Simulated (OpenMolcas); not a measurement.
# InN2H5 (SMILES [NH2][InH][NH2]): a chain of runs

We compute the energy (HF/ANO-R0), then a single-point energy (CASSCF(2,2)/ANO-R1), then the energy along one coordinate (CASPT2(2,2)/ANO-R1), then an energy scan (SC-NEVPT2(2,2)/ANO-R1), then the energy along one coordinate (MC-PDFT[tPBE](2,2)/ANO-R1) of InN2H5. 

Program for the calculation: OpenMolcas 26.06.

## 1. The system as given

The species is InN2H5 (8 atoms), meant as a singlet with charge 0. SMILES: `[NH2][InH][NH2]`. The coordinates come from a PBE0-D4/def2-TZVP relaxation.

Bond lengths: N1–In2 2.018 Å, In2–N3 2.018 Å, N1–H4 1.008 Å, N1–H5 1.008 Å, In2–H6 1.703 Å, N3–H7 1.008 Å, N3–H8 1.008 Å. Angles: N1–In2–N3 112.7°, N1–In2–H6 123.6°, N3–In2–H6 123.6°, In2–N1–H4 119.3°, In2–N1–H5 119.7°, In2–N3–H7 119.7°, In2–N3–H8 119.3°, H4–N1–H5 109.6°, H7–N3–H8 109.6°.

## 2. The energy at HF/ANO-R0 (sfX2C) (run 1)

The input, coord.xyz:

```xyz
8

N     -0.969700     0.858000    -1.127000
In     0.248000     0.564800     0.455500
N      0.742700    -1.375200     0.709600
H     -1.482100     0.076800    -1.506600
H     -1.538200     1.689200    -1.171800
H      0.799000     1.819200     1.467500
H      1.570900    -1.614700     1.231800
H      0.629500    -2.018100    -0.059000
```

The input, step1.input:

```
>>> EXPORT MOLCAS_PRINT=2

&GATEWAY
 Coord = coord.xyz
 Basis = ANO-R0
 Group = NoSym

&SEWARD

&SCF
 PrOrbitals = 0

&LOCALISATION
 Occupied
 Freeze
 Pipek-Mezey

&LOCALISATION
 FileOrb = $Project.LocOrb
 Virtual
 Pipek-Mezey
```

Started as:

```
$ export MOLCAS_MEM=1860
$ pymolcas step1.input > step1.log
```

The log of the run, shortened:

```text
--- Start Module: gateway ---
[...]
--- Stop Module: gateway /rc=_RC_ALL_IS_WELL_ ---
[...]
      Basis functions           42
[...]
       Convergence after  13 Iterations
[...]
::    Total SCF energy                              -5989.6164538069
[...]
      Total spin, S                                     0.0000000000
[...]
      Total electronic charge=   68.000000
      Total            charge=   -0.000000
[...]
      Dipole Moment (debye):
      Origin of the operator (angstrom)=    0.1710    0.3894    0.3140
                   X= -8.2170E-01               Y= -1.8697E+00               Z= -1.5074E+00           Total=  2.5384E+00
      Quadrupole Moment (debye*angstrom):
[...]
--- Start Module: localisation ---
[...]
--- Stop Module: localisation /rc=_RC_ALL_IS_WELL_ ---
--- Start Module: localisation ---
[...]
--- Stop Module: localisation /rc=_RC_ALL_IS_WELL_ ---
[...]
```

Run time: 3.9 s. Hardware: 1 thread of Intel Xeon 6975P-C (Granite Rapids), shared host; peak memory 0.42 GiB.

## 3. A single-point energy at CASSCF(2,2)/ANO-R1 (sfX2C, RICD fitting) (run 2)

coord.xyz is that of step 2.

The input, step2.inp:

```
>>> EXPORT MOLCAS_PRINT=2
&gateway
coord = coord.xyz
basis = ANO-R0
group = NoSym
&seward
&rasscf
fileorb = $CurrDir/step1.LocOrb
alter = 2
1 21 34
1 35 40
spin = 1
nactel = 2 0 0
inactive = 33
ras2 = 2
orblisting = Nothing
>>> COPY $Project.RunFile RUNFIL1
>>> COPY $Project.RasOrb INPORB
&gateway
coord = coord.xyz
basis = ANO-R1
group = NoSym
ricd
&seward
>>> COPY $Project.RunFile RUNFIL2
&expbas
&rasscf
fileorb = $Project.ExpOrb
spin = 1
nactel = 2 0 0
inactive = 33
ras2 = 2
orblisting = Nothing
```

Started as:

```
$ export MOLCAS_MEM=1860
$ pymolcas step2.inp > step2.log
```

The log of the run, shortened:

```text
--- Start Module: gateway ---
[...]
      Basis functions           42
[...]
      Number of active orbitals                  2
[...]
      Spin quantum number                      0.0
[...]
      Active orbitals                            2
[...]
      Number of CSFs                             3
[...]
      Number of root(s) required                 1
[...]
      Convergence after 17 iterations
[...]
      printout of CI-coefficients larger than  0.05 for root  1
      energy=   -5989.630151
      conf/sym  11     Coeff  Weight
             1  20   0.99500 0.99003
             3  02  -0.09987 0.00997
      Natural orbitals and occupation numbers for root  1
      sym 1:   1.980051   0.019949
      ************************************************************************************************************************
      *                                                    Final results                                                     *
[...]
::    RASSCF root number  1 Total energy:  -5989.63015088
[...]
      Basis functions           96
[...]
      Convergence after 17 iterations
[...]
::    RASSCF root number  1 Total energy:  -5990.22102642
[...]
      Total electronic charge=   68.000000
      Total            charge=   -0.000000
[...]
```

Wall time 16 s (1 thread of Intel Xeon 6975P-C (Granite Rapids), shared host); peak memory 0.42 GiB.

## 4. An energy scan at CASPT2(2,2)/ANO-R1 (sfX2C, RICD fitting, ipea shift 0.25 Eh, pt2 variant SS) (run 3)

The input, step3.inp:

```
* H5InN2 CASPT2
>>> EXPORT MOLCAS_PRINT=2
>>> COPY $CurrDir/step2.RasOrb $Project.RasOrb
>>> ForEach K in (1, 2, 3, 4, 5, 6, 7, 8, 9)
&GATEWAY
Coord=$CurrDir/point$K.xyz
Basis=ANO-R1
Group=NoSym
RICD
&SEWARD
&RASSCF
FileOrb=$Project.RasOrb
Spin=1
Nactel=2 0 0
Inactive=33
Ras2=2
OrbListing=Nothing
&CASPT2
Imaginary=0.2
Frozen=20
>>> EndDo
```

Started as:

```
$ export MOLCAS_MEM=1860
$ pymolcas step3.inp > step3.log
```

The log of the run:

```text
--- Start Module: gateway ---

                                              &GATEWAY

                       available to each process: 1.9 GB of memory, 1 thread

++    Symmetry information:
      ---------------------

                    Character Table for C1

                             E
                    a        1  x, y, xy, Rz, z, xz, Ry, yz, Rx, I
--

++    Basis set information:
      ----------------------

      Basis set label: N.ANO-R...3S2P1D.

      Electronic valence basis set:
      ------------------
      Associated Effective Charge   7.000000 au
      Associated Actual Charge      7.000000 au
      Nuclear Model: Finite nucleus - Gaussian distribution
        Gaussian exponent, Xi/bohr**(-2):  6.28656E+08

      Shell  nPrim  nBasis  Cartesian Spherical Contaminant
         s      13       3        X
         p       8       2        X
         d       4       1                 X

      Basis set label: IN.ANO-R...6S5P3D1F.

      Electronic valence basis set:
      ------------------
      Associated Effective Charge  49.000000 au
      Associated Actual Charge     49.000000 au
      Nuclear Model: Finite nucleus - Gaussian distribution
        Gaussian exponent, Xi/bohr**(-2):  1.95486E+08

      Shell  nPrim  nBasis  Cartesian Spherical Contaminant
         s      23       6        X
         p      18       5        X
         d      12       3                 X
         f       6       1                 X

      Basis set label: N.ANO-R...3S2P1D.

      Electronic valence basis set:
      ------------------
      Associated Effective Charge   7.000000 au
      Associated Actual Charge      7.000000 au
      Nuclear Model: Finite nucleus - Gaussian distribution
        Gaussian exponent, Xi/bohr**(-2):  6.28656E+08

      Shell  nPrim  nBasis  Cartesian Spherical Contaminant
         s      13       3        X
         p       8       2        X
         d       4       1                 X

      Basis set label: H.ANO-R...2S1P.

      Electronic valence basis set:
      ------------------
      Associated Effective Charge   1.000000 au
      Associated Actual Charge      1.000000 au
      Nuclear Model: Finite nucleus - Gaussian distribution
        Gaussian exponent, Xi/bohr**(-2):  2.12482E+09

      Shell  nPrim  nBasis  Cartesian Spherical Contaminant
         s       7       2        X
         p       4       1        X
--

++    Molecular structure info:
      -------------------------

                    ************************************************
                    **** Cartesian Coordinates / bohr, angstrom ****
                    ************************************************

     Center  Label                x              y              z                     x              y              z
        1      N1              -1.928896       1.474370      -2.201159             -1.020728       0.780203      -1.164803
        2      IN2              0.372223       0.920302       0.789333              0.196972       0.487003       0.417697
        3      N3               1.307071      -2.745766       1.269512              0.691672      -1.452997       0.671797
[... 4 lines of this table left out ...]
        8      H8               1.093154      -3.960671      -0.182931              0.578472      -2.095897      -0.096803

                    ***************************************
                    *    InterNuclear Distances / bohr    *
                    ***************************************

               1 N1            2 IN2           3 N3            4 H4            5 H5            6 H6
    1 N1       0.000000
    2 IN2      3.813815        0.000000
    3 N3       6.350322        3.813735        0.000000
    4 H4       1.715872        4.887954        6.494441        0.000000
    5 H5       1.904871        5.036356        8.046932        2.960719        0.000000
    6 H6       6.205567        3.218789        6.205031        7.644862        6.666559        0.000000
    7 H7       8.046957        5.036369        1.904754        8.330986        9.702147        6.665955
    8 H8       6.538020        5.028811        1.905609        6.254422        8.383512        7.810722

               7 H7            8 H8
    7 H7       0.000000
    8 H8       3.113825        0.000000

                    *******************************************
                    *    InterNuclear Distances / angstrom    *
                    *******************************************

               1 N1            2 IN2           3 N3            4 H4            5 H5            6 H6
    1 N1       0.000000
    2 IN2      2.018184        0.000000
    3 N3       3.360446        2.018141        0.000000
    4 H4       0.908001        2.586594        3.436710        0.000000
    5 H5       1.008014        2.665125        4.258253        1.566745        0.000000
    6 H6       3.283845        1.703310        3.283561        4.045487        3.527791        0.000000
    7 H7       4.258266        2.665132        1.007953        4.408568        5.134155        3.527471
    8 H8       3.459771        2.661132        1.008405        3.309697        4.436363        4.133256

               7 H7            8 H8
    7 H7       0.000000
    8 H8       1.647765        0.000000

[... 148 lines left out ...]
      Convergence after 12 iterations
[... 12 lines left out ...]
      conf/sym  11     Coeff  Weight
[... 14 lines left out ...]
      RASSCF energy for state  1                  -5990.20841515
[... 42 lines left out ...]
      Dipole Moment (debye):
[... 122 lines left out ...]
      Imaginary shift                            0.20
[... 49 lines left out ...]
      Total energy:           -5990.9649863057
[... 292 lines left out ...]
                                         RASSCF iterations: Energy and convergence statistics
[... 22 lines left out ...]
      energy=   -5990.221020
[... 11 lines left out ...]
++    Final optimization conditions:
[... 17 lines left out ...]
      Von Neumann Entropy (Root   1) =  0.06995
[... 109 lines left out ...]
 ###    WARNING: User changed nr of frozen orbitals.                         ###
[... 89 lines left out ...]
      Reference energy:       -5990.2210195818
[... 226 lines left out ...]
      Nuclear repulsion energy =  263.66231395
[... 90 lines left out ...]
      printout of CI-coefficients larger than  0.05 for root  1
[... 9 lines left out ...]
      *                                                    Final results                                                     *
[... 19 lines left out ...]
::    RASSCF root number  1 Total energy:  -5990.21543019
[... 98 lines left out ...]
      Spin density orbitals for root   1 are written to the SPDORB.1 file
[... 99 lines left out ...]
  FINAL CASPT2 RESULT:
[... 27 lines left out ...]
::    CASPT2 Root  1     Total energy:  -5990.97123528
[... 289 lines left out ...]
      Note: transformation to natural orbitals
[... 8 lines left out ...]
      Natural orbitals and occupation numbers for root  1
[... 20 lines left out ...]
      Final state energy(ies):
[... 100 lines left out ...]
      Natural orbitals for root   1 are written to the RASORB.1 file
[... 72 lines left out ...]
 Compute H0 matrices for state    1
[... 35 lines left out ...]
      Reference weight:           0.83046
[... 299 lines left out ...]
      Convergence after 14 iterations
[... 12 lines left out ...]
      conf/sym  11     Coeff  Weight
[... 14 lines left out ...]
      RASSCF energy for state  1                  -5990.15215170
[... 42 lines left out ...]
      Dipole Moment (debye):
[... 122 lines left out ...]
      Imaginary shift                            0.20
[... 50 lines left out ...]
      Total energy:           -5990.9035478124
[... 288 lines left out ...]
                                         RASSCF iterations: Energy and convergence statistics
[... 22 lines left out ...]
      energy=   -5990.109919
[... 11 lines left out ...]
++    Final optimization conditions:
[... 17 lines left out ...]
      Von Neumann Entropy (Root   1) =  0.41646
[... 109 lines left out ...]
 ###    WARNING: User changed nr of frozen orbitals.                         ###
[... 87 lines left out ...]
      Reference energy:       -5990.1099189150
[... 224 lines left out ...]
      Nuclear repulsion energy =  259.90345039
[... 90 lines left out ...]
      printout of CI-coefficients larger than  0.05 for root  1
[... 9 lines left out ...]
      *                                                    Final results                                                     *
[... 19 lines left out ...]
::    RASSCF root number  1 Total energy:  -5990.07731162
[... 98 lines left out ...]
      Spin density orbitals for root   1 are written to the SPDORB.1 file
[... 97 lines left out ...]
  FINAL CASPT2 RESULT:
[... 25 lines left out ...]
::    CASPT2 Root  1     Total energy:  -5990.81897056
[... 288 lines left out ...]
      Note: transformation to natural orbitals
[... 8 lines left out ...]
      Natural orbitals and occupation numbers for root  1
[... 20 lines left out ...]
      Final state energy(ies):
[... 100 lines left out ...]
      Natural orbitals for root   1 are written to the RASORB.1 file
[... 72 lines left out ...]
 Compute H0 matrices for state    1
[... 32 lines left out ...]
      Reference weight:           0.83342
[... 301 lines left out ...]
      Convergence after 16 iterations
[... 12 lines left out ...]
      conf/sym  11     Coeff  Weight
[... 14 lines left out ...]
      RASSCF energy for state  1                  -5990.05621360
[... 42 lines left out ...]
      Dipole Moment (debye):
[... 48 lines left out ...]
      NBO located      1.000 non-bonded electrons on atom IN2
      NBO located      1.000 non-bonded electrons on atom IN2
      NBO located      1.000 non-bonded electrons on atom IN2
      NBO located      1.000 non-bonded electrons on atom IN2
      NBO located      1.000 non-bonded electrons on atom IN2
      NBO located      1.000 non-bonded electrons on atom IN2
      NBO located      1.000 non-bonded electrons on atom IN2
      NBO located      1.000 non-bonded electrons on atom IN2
      NBO located      1.000 non-bonded electrons on atom IN2
      NBO located      1.000 non-bonded electrons on atom IN2
      NBO located      1.000 non-bonded electrons on atom IN2
      NBO located      1.000 non-bonded electrons on atom IN2
      NBO located      0.997 non-bonded electrons on atom N3
      The remaining   11.922 electrons are to be considered as diffuse
--

--

      Average orbitals are written to the RASORB file
      Natural orbitals for root   1 are written to the RASORB.1 file
      Spin density orbitals for root   1 are written to the SPDORB.1 file

--- Stop Module: rasscf /rc=_RC_ALL_IS_WELL_ ---
--- Module rasscf spent 3 seconds ---

--- Start Module: caspt2 ---

                                              &CASPT2

                       available to each process: 1.9 GB of memory, 1 thread

 ###############################################################################
 ###    WARNING: User changed nr of frozen orbitals.                         ###
 ###############################################################################

++    Wave function specifications:
      -----------------------------

      Number of closed shell electrons          26
      Number of electrons in active shells       2
      Max number of holes in RAS1 space          0
      Max number of electrons in RAS3 space      0
      Number of inactive orbitals               13
      Number of active orbitals                  2
      Number of secondary orbitals              61
      Spin quantum number                      0.0
      State symmetry                             1
      Number of CSFs                             3
      Number of CASSCF root(s) available         1
      CASPT2 state passed to geometry opt.       1
      A file JOBMIX will be created
      This is a CASSCF or RASSCF reference function
--

++    Orbital specifications:
      -----------------------

      Symmetry species                           1
                                                 a
      Frozen orbitals                           20
      Inactive orbitals                         13
      Active orbitals                            2
      Secondary orbitals                        61
      Deleted orbitals                           0
      Number of basis functions                 96
--

++    CASPT2 specifications:
      ----------------------

      Type of calculation                        SS-CASPT2
      Fock operator                              state-specific
      IPEA shift                                 0.25
      Real shift                                 0.00
      Imaginary shift                            0.20
      The input orbitals will be transformed to quasi-canonical
--

--------------------------------------------------------------------------------
 Estimated memory requirements:
  POLY3 :                   250070
  RHS:                      617266
  SIGMA :                   594162
  PRPCTL:                        0
 Available workspace:    232485766

++ CASPT2 computation for group   1

********************************************************************************
 Multi-State initialization phase begins for group   1
--------------------------------------------------------------------------------
********************************************************************************
 Compute H0 matrices for state    1
--------------------------------------------------------------------------------
--------------------------------------------------------------------------------
 H0 matrices have been computed.

********************************************************************************
  CASPT2 EQUATION SOLUTION
--------------------------------------------------------------------------------

  Total nr of CASPT2 parameters:
   Before reduction:      446975
   After  reduction:      437487

 Variance of |WF0>:       3.2887440459

 The contributions to the second order correlation energy in atomic units.
-----------------------------------------------------------------------------------------------------------------------------
  IT.      VJTU        VJTI        ATVX        AIVX        VJAI        BVAT        BJAT        BJAI        TOTAL       RNORM
-----------------------------------------------------------------------------------------------------------------------------
   1     0.000000   -0.000034    0.000000   -0.008099   -0.009938   -0.000129   -0.040593   -0.671935   -0.730728    0.001125
   2     0.000000   -0.000035    0.000000   -0.008124   -0.009943   -0.000129   -0.040652   -0.671943   -0.730827    0.000102
   3     0.000000   -0.000035    0.000000   -0.008125   -0.009943   -0.000129   -0.040653   -0.671943   -0.730828    0.000018
   4     0.000000   -0.000035    0.000000   -0.008125   -0.009943   -0.000129   -0.040652   -0.671943   -0.730827    0.000003
-----------------------------------------------------------------------------------------------------------------------------

  FINAL CASPT2 RESULT:

      Reference energy:       -5990.0562135973
      E2 (Non-variational):      -0.7308267030
      Shift correction:          -0.0027791929
      E2 (Variational):          -0.7336058960
      Total energy:           -5990.7898194933
      Residual norm:              0.0000003496
      Reference weight:           0.83492

      Contributions to the CASPT2 correlation energy
      Active & Virtual Only:         -0.0001288296
      One Inactive Excited:          -0.0487769403
      Two Inactive Excited:          -0.6819209332

++ Denominators, etc.
--------------------------------------------------------------------------------------------------------------
 Report on small energy denominators, large coefficients, and large energy contributions.
CASE  SYMM ACTIVE-MIX  NON-ACTIVE INDICES          DENOMINATOR     RHS VALUE       COEFFICIENT     CONTRIBUTION
VJTU     1  Mu1.0001  In1.032                       0.29962033      0.00000004     -0.00044455     -0.00000000
VJTU     1  Mu1.0001  In1.033                       0.28943759     -0.00000012     -0.00035195      0.00000000
ATVX     1  Mu1.0001  Se1.036                       0.28844622      0.00000028     -0.00004798     -0.00000000
BJAIM    1  Se1.078 In1.023 Se1.079 In1.025         6.20489405      0.16198346     -0.02607874     -0.00422432
--

   (Skipping property calculation,
    use PROP keyword to activate)
--

  Total CASPT2 energies:
::    CASPT2 Root  1     Total energy:  -5990.78981949

  A NEW JOBIPH FILE NAMED 'JOBMIX' IS PREPARED.
********************************************************************************
--- Stop Module: caspt2 /rc=_RC_ALL_IS_WELL_ ---

>>> END FOREACH

.##################.
.# Happy landing! #.
.##################.

    Timing: Wall=116.99 User=103.40 System=9.37
```

Run time: 2 min. Hardware: 1 thread of Intel Xeon 6975P-C (Granite Rapids), shared host; peak memory 0.28 GiB.

The scan, from its lowest point:

```tsv
H4–N1 (Å)	energy (kJ/mol)
0.908	32.5
1.008	0.0
1.109	16.1
1.261	83.4
1.462	193.9
1.714	316.5
2.017	415.9
2.420	475.2
3.025	492.4
```

[end of part 1 of 3]
